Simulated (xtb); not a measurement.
# C2H8FPSi (SMILES C[SiH](P)CF) at GFN2-xTB

Aim: the energy change on altering one bond length of C2H8FPSi at GFN2-xTB, from 2 runs. 

The calculation is run with xtb 6.7.1.

15 further runs of the same task are left out: 15 set aside as unsound or not needed.

**1. The system as given**

C2H8FPSi: 13 atoms, total charge 0, spin state singlet. As SMILES, `C[SiH](P)CF`. The coordinates come from a GFN2-xTB relaxation. This is one conformer, not always the lowest.

Bond lengths: C1–Si2 1.900 Å, Si2–P3 2.249 Å, Si2–C4 1.935 Å, C4–F5 1.382 Å, C1–H6 1.086 Å, C1–H7 1.086 Å, C1–H8 1.087 Å, Si2–H9 1.471 Å, P3–H10 1.387 Å, P3–H11 1.384 Å, C4–H12 1.093 Å, C4–H13 1.092 Å. Some angles: C1–Si2–P3 108.8°, C1–Si2–C4 108.1°, P3–Si2–C4 111.7°, Si2–C4–F5 109.8°, C1–Si2–H9 112.6°, P3–Si2–H9 110.1°, C4–Si2–H9 105.6°, Si2–C1–H6 111.5°, Si2–C1–H7 110.7°, Si2–C1–H8 111.0°.

**2. Energy and gradient at GFN2-xTB**

The input, xtb.inp:

```
$chrg 0
$spin 0
$end
```

The input, in.coord:

```
$coord angs
    -1.7439000    -0.1750200     0.5550000  C
     0.1549600    -0.1240000     0.6085500  Si
     0.9537600    -2.0884900    -0.1414500  P
     0.7493000     1.3551300    -0.4882600  C
     0.4604800     1.0987700    -1.8148600  F
    -2.1793200     0.7057500     1.0173500  H
    -2.1202600    -1.0487400     1.0788800  H
    -2.1029300    -0.2246100    -0.4700400  H
     0.6744100     0.1505000     1.9571600  H
     2.2800600    -1.6833200    -0.1455400  H
     0.7939800    -1.7720700    -1.4796900  H
     1.8296400     1.5114700    -0.4349300  H
     0.2498000     2.2946200    -0.2421700  H
$end
```

Run with:

```sh
$ xtb --gfn2 --grad --input xtb.inp --parallel 1 -- in.coord > run.log 2> xtb.err
```

What it wrote (excerpt; [...] marks lines left out):

```text
* xtb version 6.7.1
[...]
          :  # basis functions                  40          :
[...]
          :  # electrons                        32          :
[...]
          :  Hamiltonian                  GFN2-xTB          :
[...]
          :  net charge                          0          :
          :  unpaired electrons                  0          :
[...]
   *** convergence criteria satisfied after 13 iterations ***
[...]
         ::                     SUMMARY                     ::
         :::::::::::::::::::::::::::::::::::::::::::::::::::::
         :: total energy             -17.316477746052 Eh    ::
         :: gradient norm              0.000409068050 Eh/a0 ::
         :: HOMO-LUMO gap              4.802109515490 eV    ::
         ::.................................................::
         :: SCC energy               -17.465520487710 Eh    ::
         :: -> isotropic ES            0.030527110877 Eh    ::
         :: -> anisotropic ES          0.000694689018 Eh    ::
         :: -> anisotropic XC          0.001474321106 Eh    ::
         :: -> dispersion             -0.008205781535 Eh    ::
         :: repulsion energy           0.149042741659 Eh    ::
         :: add. restraining           0.000000000000 Eh    ::
         :: total charge              -0.000000000000 e     ::
         :::::::::::::::::::::::::::::::::::::::::::::::::::::
[...]
        16        2.0000           -0.3841681             -10.4537 (HOMO)
        17                         -0.2076938              -5.6516 (LUMO)
[...]
     #   Z          covCN         q      C6AA      α(0)
     1   6 C        3.650    -0.200    24.821     7.157
     2  14 Si       3.594     0.471    98.917    19.108
     3  15 P        2.882    -0.231   171.031    23.500
     4   6 C        3.499     0.003    22.166     6.988
     5   9 F        0.790    -0.271    11.991     4.091
     6   1 H        0.925     0.041     2.430     2.438
     7   1 H        0.925     0.041     2.429     2.437
     8   1 H        0.925     0.057     2.238     2.340
     9   1 H        0.916    -0.070     4.623     3.363
    10   1 H        0.977     0.029     2.592     2.516
    11   1 H        0.977     0.057     2.227     2.332
    12   1 H        0.924     0.034     2.532     2.488
    13   1 H        0.924     0.039     2.468     2.457
[...]
     #   Z sym  total        # sym  WBO       # sym  WBO       # sym  WBO
 ---------------------------------------------------------------------------
     1   6 C    3.986 --     7 H    0.985     6 H    0.985     8 H    0.977
                             2 Si   0.919
     2  14 Si   3.668 --     3 P    0.965     1 C    0.919     9 H    0.867
                             4 C    0.827
     3  15 P    3.066 --    10 H    0.974    11 H    0.969     2 Si   0.965
     4   6 C    3.855 --    12 H    0.984    13 H    0.983     5 F    0.943
                             2 Si   0.827
     5   9 F    0.992 --     4 C    0.943
     6   1 H    0.998 --     1 C    0.985
     7   1 H    0.998 --     1 C    0.985
     8   1 H    0.997 --     1 C    0.977
     9   1 H    0.995 --     2 Si   0.867
    10   1 H    0.999 --     3 P    0.974
[...]
molecular dipole:
                 x           y           z       tot (Debye)
 q only:       -0.156       0.220       0.961
   full:       -0.071       0.545       0.691       2.244
molecular quadrupole (traceless):
[...]
          | TOTAL ENERGY              -17.316477746052 Eh   |
          | GRADIENT NORM               0.000409068050 Eh/α |
          | HOMO-LUMO GAP               4.802109515490 eV   |
           -------------------------------------------------
[...]
```

Standard error:

```text
normal termination of xtb
```

Wall time 0.051 s (1 thread of Intel Xeon Platinum 8259CL at 2.50GHz (Skylake/Cascade Lake), shared host).

**3. The distorted shape, same level**

The input, coord:

```
$coord angs
    -1.7199390    -0.2224720     0.7556880  C
     0.1789210    -0.1714520     0.8092380  Si
     0.9777210    -2.1359420     0.0592380  P
     0.7732610     1.3076780    -0.2875720  C
     0.4844410     1.0513180    -1.6141720  F
    -2.1553590     0.6582980     1.2180380  H
    -2.0962990    -1.0961920     1.2795680  H
    -2.0789690    -0.2720620    -0.2693520  H
     0.6983710     0.1030480     2.1578480  H
     2.3040210    -1.7307720     0.0551480  H
     0.7939800    -1.7720700    -1.4796900  H
     1.8536010     1.4640180    -0.2342420  H
     0.2737610     2.2471680    -0.0414820  H
$end
```

Run with:

```sh
$ xtb --grad --gfn2 -- coord | tee run.log
```

What it wrote (excerpt; [...] marks lines left out):

```text
* xtb version 6.7.1
[...]
          :  # basis functions                  40          :
[...]
          :  # electrons                        32          :
[...]
          :  Hamiltonian                  GFN2-xTB          :
[...]
          :  net charge                          0          :
          :  unpaired electrons                  0          :
[...]
   *** convergence criteria satisfied after 13 iterations ***
[...]
         ::                     SUMMARY                     ::
         :::::::::::::::::::::::::::::::::::::::::::::::::::::
         :: total energy             -17.306164226102 Eh    ::
         :: gradient norm              0.059756424911 Eh/a0 ::
         :: HOMO-LUMO gap              4.265756748760 eV    ::
         ::.................................................::
         :: SCC energy               -17.447046377249 Eh    ::
         :: -> isotropic ES            0.030083802411 Eh    ::
         :: -> anisotropic ES          0.000765038263 Eh    ::
         :: -> anisotropic XC          0.001970789478 Eh    ::
         :: -> dispersion             -0.008300821413 Eh    ::
         :: repulsion energy           0.140882151147 Eh    ::
         :: add. restraining           0.000000000000 Eh    ::
         :: total charge               0.000000000000 e     ::
         :::::::::::::::::::::::::::::::::::::::::::::::::::::
[...]
        16        2.0000           -0.3828028             -10.4166 (HOMO)
        17                         -0.2260391              -6.1508 (LUMO)
[...]
molecular dipole:
                 x           y           z       tot (Debye)
 q only:       -0.101       0.109       1.092
   full:       -0.029       0.493       0.820       2.432
molecular quadrupole (traceless):
[...]
          | TOTAL ENERGY              -17.306164226102 Eh   |
          | GRADIENT NORM               0.059756424911 Eh/α |
          | HOMO-LUMO GAP               4.265756748760 eV   |
           -------------------------------------------------
[...]
```

Standard error:

```text
normal termination of xtb
```

It took 0.051 s on 1 thread of Intel Xeon Platinum 8259CL at 2.50GHz (Skylake/Cascade Lake), shared host.

**4. Outcome**

Level: GFN2-xTB.

| quantity | value |
| --- | --- |
| first shape: total energy | -17.31648 Eh |
| first shape: dipole moment | 2.24 D |
| first shape: HOMO energy | -10.45 eV |
| first shape: LUMO energy | -5.65 eV |
| first shape: HOMO–LUMO gap | 4.80 eV |
| first shape: dispersion energy | -21.54 kJ/mol |
| first shape: largest force on an atom | 0.011 eV/Å |
| first shape: mean polarisability (D4 model) | 81.2 bohr³ |
| distorted shape: total energy | -17.30616 Eh |
| distorted shape: dipole moment | 2.43 D |
| distorted shape: HOMO energy | -10.42 eV |
| distorted shape: LUMO energy | -6.15 eV |
| distorted shape: HOMO–LUMO gap | 4.27 eV |
| distorted shape: dispersion energy | -21.79 kJ/mol |
| distorted shape: largest force on an atom | 2.197 eV/Å |
| distorted shape: mean polarisability (D4 model) | 81.5 bohr³ |
| energy change with the P3–H11 bond stretched from 1.384 to 1.592 Å | 0.281 eV |

In words: With the P3–H11 bond stretched from 1.384 to 1.592 Å the energy rises by 0.28 eV (6.5 kcal/mol). Mulliken charges (first shape) run from -0.27 on F5 to +0.47 on Si2.
